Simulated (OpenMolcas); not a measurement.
# V²⁺ among point charges: CASSCF and CASPT2 levels and susceptibility

Aim: the splitting of the states of V²⁺ in the field of 6 point charges, its lowest levels with spin-orbit coupling and its magnetic susceptibility.

Program: OpenMolcas 26.06. Level of theory: state-averaged CASSCF and CASPT2, spin-orbit coupling by RASSI with atomic mean-field integrals. These are calculated values, not measurements, unless marked.

**1. What is computed**

```
Species                           : V²⁺ (vanadium, Z = 23, 21 electrons)
Basis                             : ANO-RCC-VTZP [6s5p3d2f1g], 59 functions
Scalar Hamiltonian                : DKH2, point nucleus
Inactive shells                   : 1s 2s 2p 3s 3p
Active space                      : 3 electrons in 5 orbitals (3d)
Some configurations of this space : 3d³
Orbitals                          : optimised for each spin and parity, averaged over all roots
```

The outer shells:

3d3
```
3d [↑ ][↑ ][↑ ][  ][  ]
```

The ion sits among 6 point charges of -1.3 e arranged as an octahedron (Oh), 2.03 Å from the ion.

The work runs as a chain of OpenMolcas steps in one folder; each step below is one input file. Labels, J, g values, rates, χT and fits are worked out afterwards by a script from the matrices that RASSI stores. The input lists half of the charges; inversion (Group=XYZ) makes the rest.

**2. One- and two-electron integrals**

File a.inp:

```
&GATEWAY
Coord
1

V 0.0 0.0 0.0
Basis=ANO-RCC-VTZP
Group=XYZ
NoMove
AngMom=0.0 0.0 0.0
AMFI
XField
3 Angstrom 0
2.030000 0.000000 0.000000 -1.300000
0.000000 2.030000 0.000000 -1.300000
0.000000 0.000000 2.030000 -1.300000
&SEWARD
```

Launch:

```bash
OMP_NUM_THREADS=1 MOLCAS_MEM=1689 MOLCAS_PROJECT=a pymolcas a.inp > a.log
```

Log:

```text
Basis set label: V.ANO-RCC...6S5P3D2F1G.

      Electronic valence basis set:
      ------------------
      Associated Effective Charge  23.000000 au
      Associated Actual Charge     23.000000 au
      Nuclear Model: Point charge

      Shell  nPrim  nBasis  Cartesian Spherical Contaminant
         s      21       6        X
         p      15       5        X
         d      10       3                 X
         f       6       2                 X
         g       4       1                 X
                  Relativistic Douglas-Kroll-Hess integrals:
                    - DKH order of Hamiltonian: 2
                    - DKH order of Properties : 0
                  Atomic mean-field integrals
```

**3. Reference wave functions, quartets of even parity, 10 roots**

File a.inp:

```
&RASSCF
FileOrb=start.orb
Symmetry=1
Spin=4
nActEl=3 0 0
Inactive=3 6
Ras2=5 0
CIRoot=10 10 1
SDav=10
CIMx=300
Iter=120 100
PrWF=0.3
OrbListing=Nothing
MaxOrb=0
>>> COPY $Project.JobIph JOB001
```

start.orb holds the contracted functions of the basis, ordered by shell, or the orbitals of the step before.

Log (excerpt; [...] marks lines left out):

```text
[...]
      Number of active orbitals                  5
[...]
      Spin quantum number                      1.5
[...]
      Active orbitals                            5   0
[...]
      Number of CSFs                            10
      Number of root(s) required                10
[...]
      Convergence after 10 iterations
[...]
      Natural orbitals and occupation numbers for root  1
      sym 1:   1.000000   1.000000  -0.000000   1.000000   0.000000
      Natural orbitals and occupation numbers for root  2
      sym 1:   0.003329   0.996671   0.003329   1.000000   0.996671
      Natural orbitals and occupation numbers for root  3
      sym 1:   0.996618   0.003382   0.996618   1.000000   0.003382
::    RASSCF root number  1 Total energy:   -951.52179931
::    RASSCF root number  2 Total energy:   -951.49902062
::    RASSCF root number  3 Total energy:   -951.49902062
[...]
::    RASSCF root number  7 Total energy:   -951.48132675
::    RASSCF root number  8 Total energy:   -951.42727655
::    RASSCF root number  9 Total energy:   -951.42727655
::    RASSCF root number 10 Total energy:   -951.42727655
```

**4. CASSCF: doublets of even parity, 40 roots**

File a.inp:

```
&RASSCF
FileOrb=start.orb
Symmetry=1
Spin=2
nActEl=3 0 0
Inactive=3 6
Ras2=5 0
CIRoot=40 40 1
SDav=40
CIMx=300
Iter=120 100
PrWF=0.3
OrbListing=Nothing
MaxOrb=0
>>> COPY $Project.JobIph JOB002
```

Log (excerpt; [...] marks lines left out):

```text
[...]
      Number of active orbitals                  5
[...]
      Spin quantum number                      0.5
[...]
      Active orbitals                            5   0
[...]
      Number of CSFs                            40
      Number of root(s) required                40
[...]
      Convergence after 11 iterations
[...]
      Natural orbitals and occupation numbers for root  1
      sym 1:   0.043170   0.916373   0.083551   0.955638   1.001268
      Natural orbitals and occupation numbers for root  2
      sym 1:   0.083551   0.999146   0.043170   0.959882   0.914251
      Natural orbitals and occupation numbers for root  3
      sym 1:   0.050046   0.958618   0.152179   0.964818   0.874340
::    RASSCF root number  1 Total energy:   -951.44848076
::    RASSCF root number  2 Total energy:   -951.44848076
::    RASSCF root number  3 Total energy:   -951.44545773
[...]
::    RASSCF root number 27 Total energy:   -951.36971241
::    RASSCF root number 28 Total energy:   -951.36971241
::    RASSCF root number 29 Total energy:   -951.35062204
::    RASSCF root number 30 Total energy:   -951.34739632
```

**5. State interaction with spin-orbit coupling**

File a.inp:

```
&RASSI
NrOfJobIphs=2 10 40
1 2 3 4 5 6 7 8 9 10
1 2 3 4 5 6 7 8 9 10 11 12 13 14 15 16 17 18 19 20 21 22 23 24 25 26 27
28 29 30 31 32 33 34 35 36 37 38 39 40
IphNames
JOB001
JOB002
EJob
SpinOrbit
DIPRint=1.0
SOCoupling=1000.0
Subsets=2
Property=9
'ANGMOM' 1 'ANGMOM' 2 'ANGMOM' 3 'MLTPL  1' 1 'MLTPL  1' 2 'MLTPL  1' 3
'AMFI' 1 'AMFI' 2 'AMFI' 3
SOProperty=3
'ANGMOM' 1 'ANGMOM' 2 'ANGMOM' 3
```

Log:

```text
SPIN-FREE ENERGIES:
  (Shifted by EMIN (a.u.) =       -951.5217993102)

 SF State       Relative EMIN(au)   Rel lowest level(eV)    D:o, cm**(-1)      L_eff

     1             0.0000000000        0.0000000000              0.0000         3.0
     2             0.0227786948        0.6198398626           4999.3456         3.0
     3             0.0227786948        0.6198398626           4999.3456         3.0
     4             0.0227786948        0.6198398626           4999.3456         3.0
     5             0.0404725557        1.1013143443           8882.6992         2.9
     6             0.0404725557        1.1013143443           8882.6992         2.9
     7             0.0404725557        1.1013143443           8882.6992         2.9
    11             0.0733185470        1.9950993012          16091.5611         4.0
    12             0.0733185470        1.9950993012          16091.5611         4.0
    13             0.0763415851        2.0773603576          16755.0412         4.0
    14             0.0763415851        2.0773603576          16755.0412         4.0
    15             0.0763415851        2.0773603576          16755.0412         4.0
    16             0.0860923107        2.3426911195          18895.0782         4.0
    17             0.0926096282        2.5200363621          20325.4640         3.6
    18             0.0926096282        2.5200363621          20325.4640         3.6
    19             0.0926096282        2.5200363621          20325.4640         3.6
     8             0.0945227557        2.5720952156          20745.3470         1.1
     9             0.0945227557        2.5720952156          20745.3470         1.1
    10             0.0945227557        2.5720952156          20745.3470         1.1
    20             0.1020146836        2.7759609582          22389.6351         4.5
    21             0.1020146836        2.7759609582          22389.6351         4.5
    22             0.1020146836        2.7759609582          22389.6351         4.5
    23             0.1035666969        2.8181933912          22730.2626         3.8
    24             0.1035666969        2.8181933912          22730.2626         3.8
    25             0.1035666969        2.8181933912          22730.2626         3.8
    26             0.1102633602        3.0004188823          24200.0103         3.8
    27             0.1102633602        3.0004188823          24200.0103         3.8
    28             0.1220881744        3.3221884694          26795.2571         3.5
    29             0.1220881744        3.3221884694          26795.2571         3.5
    30             0.1220881744        3.3221884694          26795.2571         3.5
    31             0.1285580410        3.4982425097          28215.2287         4.7
    32             0.1285580410        3.4982425097          28215.2287         4.7
    33             0.1285580410        3.4982425097          28215.2287         4.7
    34             0.1354846811        3.6867259867          29735.4504         3.2
    35             0.1354846811        3.6867259867          29735.4504         3.2
    36             0.1354846811        3.6867259867          29735.4504         3.2
    37             0.1520869031        4.1384954638          33379.2170         3.6
    38             0.1520869031        4.1384954638          33379.2170         3.6
    39             0.1711772712        4.6579708426          37569.0685         3.0
    40             0.1744029917        4.7457471689          38277.0323         3.0
Eigenvalues of complex Hamiltonian:
   -----------------------------------
  (Shifted by EMIN (a.u.) =       -951.5217993102)

 SO State       Relative EMIN(au)   Rel lowest level(eV)    D:o, cm**(-1)     J-value

     1            -0.0000642736        0.0000000000              0.0000         2.6
     2            -0.0000642736        0.0000000000              0.0000         2.7
     3            -0.0000642736        0.0000000000              0.0000         2.7
     4            -0.0000642736        0.0000000000              0.0000         2.7
     5             0.0224322998        0.6121629465           4937.4271         2.5
     6             0.0224322998        0.6121629465           4937.4271         2.5
     7             0.0226366266        0.6177229617           4982.2717         2.7
     8             0.0226366266        0.6177229617           4982.2717         2.7
     9             0.0226366266        0.6177229617           4982.2717         2.7
    10             0.0226366266        0.6177229617           4982.2717         2.7
    11             0.0228852973        0.6244896368           5036.8486         2.6
    12             0.0228852973        0.6244896368           5036.8486         2.6
    13             0.0228852973        0.6244896368           5036.8486         3.0
    14             0.0228852973        0.6244896368           5036.8486         3.0
    15             0.0229525822        0.6263205508           5051.6159         2.9
    16             0.0229525822        0.6263205508           5051.6159         2.9
    17             0.0398900647        1.0872129311           8768.9637         2.3
    18             0.0398900647        1.0872129311           8768.9637         2.3
    19             0.0399433631        1.0886632529           8780.6613         2.4
    20             0.0399433631        1.0886632529           8780.6613         2.4
    21             0.0399433631        1.0886632529           8780.6613         2.4
    22             0.0399433631        1.0886632529           8780.6613         2.4
    23             0.0408656306        1.1137594313           8983.0756         3.1
    24             0.0408656306        1.1137594313           8983.0756         3.0
    25             0.0408656306        1.1137594313           8983.0756         3.1
    26             0.0408656306        1.1137594313           8983.0756         3.1
    27             0.0414088008        1.1285398437           9102.2877         3.4
    28             0.0414088008        1.1285398437           9102.2877         3.4
    29             0.0732458519        1.9948701402          16089.7128         3.1
    30             0.0732458519        1.9948701402          16089.7128         3.1
    31             0.0732458519        1.9948701400          16089.7128         3.2
    32             0.0732458519        1.9948701400          16089.7128         3.2
    33             0.0762099059        2.0755261568          16740.2474         3.5
    34             0.0762099059        2.0755261568          16740.2474         3.5
    35             0.0762099059        2.0755261566          16740.2474         3.3
    36             0.0762099059        2.0755261566          16740.2474         3.3
    37             0.0765820468        2.0856526282          16821.9229         3.1
    38             0.0765820468        2.0856526282          16821.9229         3.1
    39             0.0861755594        2.3467054048          18927.4556         3.3
    40             0.0861755594        2.3467054048          18927.4556         3.3
    41             0.0924188649        2.5165944010          20297.7027         2.7
Weights of the five most important spin-orbit-free states for each spin-orbit state.

 SO State  Total energy (au)           Spin-free states, spin, and weights
 -------------------------------------------------------------------------------------------------------
    1        -0.000064       1 1.5  0.9977    2 1.5  0.0010    3 1.5  0.0007    4 1.5  0.0005   18 0.5  0.0001
    2        -0.000064       1 1.5  0.9977    4 1.5  0.0012    2 1.5  0.0007    3 1.5  0.0002   17 0.5  0.0001
    3        -0.000064       1 1.5  0.9977    3 1.5  0.0012    2 1.5  0.0005    4 1.5  0.0005   19 0.5  0.0001
    4        -0.000064       1 1.5  0.9977    3 1.5  0.0008    4 1.5  0.0008    2 1.5  0.0006   19 0.5  0.0001
    5         0.022432       3 1.5  0.3331    4 1.5  0.3331    2 1.5  0.3331    7 1.5  0.0002    5 1.5  0.0002
    6         0.022432       4 1.5  0.3331    2 1.5  0.3331    3 1.5  0.3331    7 1.5  0.0002    6 1.5  0.0002
    7         0.022637       4 1.5  0.5116    2 1.5  0.3525    3 1.5  0.1312    1 1.5  0.0021    7 1.5  0.0008
    8         0.022637       3 1.5  0.5239    2 1.5  0.3297    4 1.5  0.1416    1 1.5  0.0021    6 1.5  0.0008
    9         0.022637       4 1.5  0.5218    2 1.5  0.3338    3 1.5  0.1396    1 1.5  0.0021    7 1.5  0.0008
   10         0.022637       3 1.5  0.5323    2 1.5  0.3110    4 1.5  0.1519    1 1.5  0.0021    5 1.5  0.0008
   11         0.022885       4 1.5  0.4438    3 1.5  0.4392    2 1.5  0.1130    6 1.5  0.0018    7 1.5  0.0009
   12         0.022885       3 1.5  0.4420    4 1.5  0.4410    2 1.5  0.1131    6 1.5  0.0018    7 1.5  0.0009
```

Time for these steps: 9.4 s (1 thread of Arm Neoverse V2, shared host).

States without spin-orbit coupling:

| state | degeneracy | E (cm-1) | free-ion L (%) |
| --- | --- | --- | --- |
| 4A2 | 1 | 0 | F (100) |
| 4T2 | 3 | 4999 | F (100) |
| 4T1 | 3 | 8883 | F (97) |
| 2E | 2 | 16092 | G (74) |
| 2T1 | 3 | 16755 | G (65) |
| 2A1 | 1 | 18895 | G (100) |
| 2T2 | 3 | 20325 | G (67) |
| 4T1 | 3 | 20745 | P (97) |
| 2T2 | 3 | 22390 | H (67) |
| 2T1 | 3 | 22730 | H (49) |
| 2E | 2 | 24200 | H (54) |
| 2T1 | 3 | 26795 | H (48) |
| 2T1 | 3 | 28215 | H (78) |
| 2T2 | 3 | 29735 | D (63) |
| 2E | 2 | 33379 | D (44) |
| 2A2 | 1 | 37569 | F (100) |
| 2T2 | 3 | 38277 | F (95) |
| 2T1 | 3 | 40657 | F (94) |
| 2E | 2 | 56963 | D (98) |
| 2T2 | 3 | 59946 | D (95) |

With spin-orbit coupling:

| E (cm-1) | Degeneracy | Label | 2S+1 | g |
| --- | --- | --- | --- | --- |
| 0.0 | 4 | Γ8 | 4 |  |
| 4937 | 2 | Γ7 | 4 | 2.89 2.89 2.89 |
| 4982 | 4 | Γ8 | 4 |  |
| 5037 | 4 | Γ8 | 4 |  |
| 5052 | 2 | Γ6 | 4 | 2.44 2.44 2.44 |
| 8769 | 2 | Γ7 | 4 | 0.94 0.94 0.94 |
| 8781 | 4 | Γ8 | 4 |  |
| 8983 | 4 | Γ8 | 4 |  |
| 9102 | 2 | Γ6 | 4 | 4.38 4.38 4.38 |
| 16090 | 4 | Γ8 | 2 |  |
| 16740 | 4 | Γ8 | 2 |  |
| 16822 | 2 | Γ6 | 2 | 0.07 0.07 0.07 |
| 18927 | 2 | Γ6 | 2 | 2.48 2.48 2.48 |
| 20298 | 2 | Γ7 | 2 | 1.16 1.16 1.16 |
| 20346 | 4 | Γ8 | 2 |  |
| 20610 | 2 | Γ6 | 4 | 2.71 2.71 2.71 |
| 20676 | 4 | Γ8 | 4 |  |
| 20839 | 4 | Γ8 | 4 |  |
| 20843 | 2 | Γ7 | 4 | 2.57 2.57 2.57 |
| 22377 | 4 | Γ8 | 2 |  |
| 22457 | 2 | Γ7 | 2 | 2.50 2.50 2.50 |
| 22610 | 2 | Γ6 | 2 | 0.71 0.71 0.71 |
| 22843 | 4 | Γ8 | 2 |  |
| 24227 | 4 | Γ8 | 2 |  |

Principal g values are given for doublets only; a zero marks a field direction without first-order Zeeman splitting.

Powder χT (cm³ K/mol): 1.70 at 2 K, 1.71 at 5 K, 1.71 at 10 K, 1.71 at 20 K, 1.72 at 50 K, 1.74 at 100 K, 1.76 at 150 K, 1.79 at 200 K, 1.81 at 250 K, 1.83 at 300 K.

Orbitals of the lowest block (energies include the constant potential of the surroundings):

| shell | space | energy (hartree) | mean occupation | ⟨r²⟩ (bohr²) |
| --- | --- | --- | --- | --- |
| 1s | inactive | -201.4654 | 2.000 | 0.00589 |
| 2s | inactive | -22.7496 | 2.000 | 0.111 |
| 2p | inactive | -18.6581 | 6.000 | 0.0916 |
| 3s | inactive | -1.8094 | 2.000 | 1.04 |
| 3p | inactive | -0.6143 | 6.000 | 1.22 |
| 3d | RAS2 |  | 3.000 | 2.23 |

**6. CASPT2: IPEA 0.25, imaginary shift 0.1 (closed shells correlated: 3s 3p)**

File a.inp:

```
>>> COPY JOB001 $Project.JobIph
&CASPT2
Multistate=10 1 2 3 4 5 6 7 8 9 10
NoMult
Frozen=2 3
IPEA=0.25
Imaginary=0.1
MaxIter=60
WThr=0.0 0.3 0.05
PrWF=0.5
NoMix
>>> COPY JOB002 $Project.JobIph
&CASPT2
Multistate=40 1 2 3 4 5 6 7 8 9 10 11 12 13 14 15 16 17 18 19 20 21 22
23 24 25 26 27 28 29 30 31 32 33 34 35 36 37 38 39 40
NoMult
Frozen=2 3
IPEA=0.25
Imaginary=0.1
MaxIter=60
WThr=0.0 0.3 0.05
PrWF=0.5
NoMix
```

Log (excerpt; [...] marks lines left out):

```text
[...]
      Active orbitals                            5   0
[...]
      E2 (Variational):          -0.3359939410
      Total energy:            -951.8577932512
[...]
::    CASPT2 Root  1     Total energy:   -951.85779325
::    CASPT2 Root  2     Total energy:   -951.83205693
[...]
::    CASPT2 Root 27     Total energy:   -951.71219303
::    CASPT2 Root 28     Total energy:   -951.71224757
::    CASPT2 Root 29     Total energy:   -951.71509635
::    CASPT2 Root 30     Total energy:   -951.71362694
```

This run took 6.3 s in all on 1 thread of Arm Neoverse V2, shared host.

SS-CASPT2: lowest energy less the reference's lowest, -0.3360 hartree; reference weights 0.902 to 0.948.

States without spin-orbit coupling:

| state | degeneracy | E (cm-1) | free-ion L (%) |
| --- | --- | --- | --- |
| 4A2 | 1 | 0 | F (100) |
| 4T2 | 3 | 5663 | F (100) |
| 4T1 | 3 | 9399 | F (97) |
| 2E | 2 | 11893 | G (74) |
| 2T1 | 3 | 12449 | G (65) |
| 2T2 | 3 | 14700 | G (67) |
| 2A1 | 1 | 14892 | G (100) |
| 2T2 | 3 | 17634 | H (67) |
| 4T1 | 3 | 17849 | P (97) |
| 2T1 | 3 | 19149 | H (49) |
| 2E | 2 | 20113 | H (54) |
| 2T1 | 3 | 22554 | H (48) |
| 2T1 | 3 | 26470 | H (78) |
| 2T2 | 3 | 27434 | D (63) |
| 2A2 | 1 | 31318 | F (100) |
| 2T2 | 3 | 31595 | F (95) |
| 2E | 2 | 31950 | D (44) |
| 2T1 | 3 | 35288 | F (94) |
| 2E | 2 | 46345 | D (98) |
| 2T2 | 3 | 51376 | D (95) |

With spin-orbit coupling:

| E (cm-1) | Degeneracy | Label | 2S+1 | g |
| --- | --- | --- | --- | --- |
| 0 | 4 | Γ8 | 4 |  |
| 5600 | 2 | Γ7 | 4 | 2.88 2.88 2.88 |
| 5640 | 4 | Γ8 | 4 |  |
| 5700 | 4 | Γ8 | 4 |  |
| 5710 | 2 | Γ6 | 4 | 2.44 2.44 2.44 |
| 9280 | 2 | Γ7 | 4 | 0.93 0.93 0.93 |
| 9290 | 4 | Γ8 | 4 |  |
| 9490 | 4 | Γ8 | 4 |  |
| 9610 | 2 | Γ6 | 4 | 4.38 4.38 4.38 |
| 11890 | 4 | Γ8 | 2 |  |
| 12440 | 4 | Γ8 | 2 |  |
| 12520 | 2 | Γ6 | 2 | 0.02 0.02 0.02 |
| 14680 | 2 | Γ7 | 2 | 1.14 1.14 1.14 |
| 14730 | 4 | Γ8 | 2 |  |
| 14930 | 2 | Γ6 | 2 | 2.43 2.43 2.43 |
| 17620 | 4 | Γ8 | 2 |  |
| 17680 | 2 | Γ7 | 2 | 2.44 2.44 2.44 |
| 17710 | 2 | Γ6 | 4 | 2.70 2.70 2.70 |
| 17770 | 4 | Γ8 | 4 |  |
| 17940 | 4 | Γ8 | 4 |  |
| 17960 | 2 | Γ7 | 4 | 2.63 2.63 2.63 |
| 19030 | 2 | Γ6 | 2 | 0.70 0.70 0.70 |
| 19270 | 4 | Γ8 | 2 |  |
| 20140 | 4 | Γ8 | 2 |  |

Powder χT (cm³ K/mol): 1.72 at 2 K, 1.73 at 5 K, 1.73 at 10 K, 1.73 at 20 K, 1.74 at 50 K, 1.76 at 100 K, 1.78 at 150 K, 1.80 at 200 K, 1.81 at 250 K, 1.83 at 300 K.

**7. The methods side by side**

A. CASSCF
B. SS-CASPT2, IPEA 0.25, imaginary shift 0.1 (closed shells correlated: 3s 3p)

| method | ground state | first state of that spin (cm-1) | first gap with spin-orbit (cm-1) | χT at 300 K |
| --- | --- | --- | --- | --- |
| A | 4A2 | 4T2 4999 | 4937.4 | 1.83 |
| B | 4A2 | 4T2 5663 | 5600.4 | 1.83 |

**8. Results**

```
                                            quantity                                                                        value
                                              method  SS-CASPT2, IPEA 0.25, imaginary shift 0.1 (closed shells correlated: 3s 3p)
                              spin-free ground state                                              4A2, 1-fold in its orbital part
first state of the same spin within the active space                                                             4T2 at 5660 cm⁻¹
                                        lowest level                                                                    4-fold Γ8
                                          next level                                                                  5600.4 cm⁻¹
                                         χT at 300 K                                                               1.83 cm³ K/mol
                           effective moment at 300 K                                                                      3.83 μB
```

Cost by method:

| method | time of its own steps | time with the reference |
| --- | --- | --- |
| A. CASSCF | 9.4 s | 9.4 s |
| B. SS-CASPT2, IPEA 0.25, imaginary shift 0.1, +3s 3p | 6.3 s | 16 s |

Times are of one thread on a shared host.

In words: The spin-free ground state (4A2) comes to 100 % from free-ion F terms and keeps the highest spin of the shell. χT at 300 K is 1.83, against 1.88 cm³ K/mol for the spin alone; near agreement at one temperature doesn't show that the orbital moment is quenched. CASPT2 does not keep the components of a term degenerate, and the means are used. The field of point charges can differ much from that of real complexes. Point charges carry no covalency, so the field is a model and not that of real ligands.
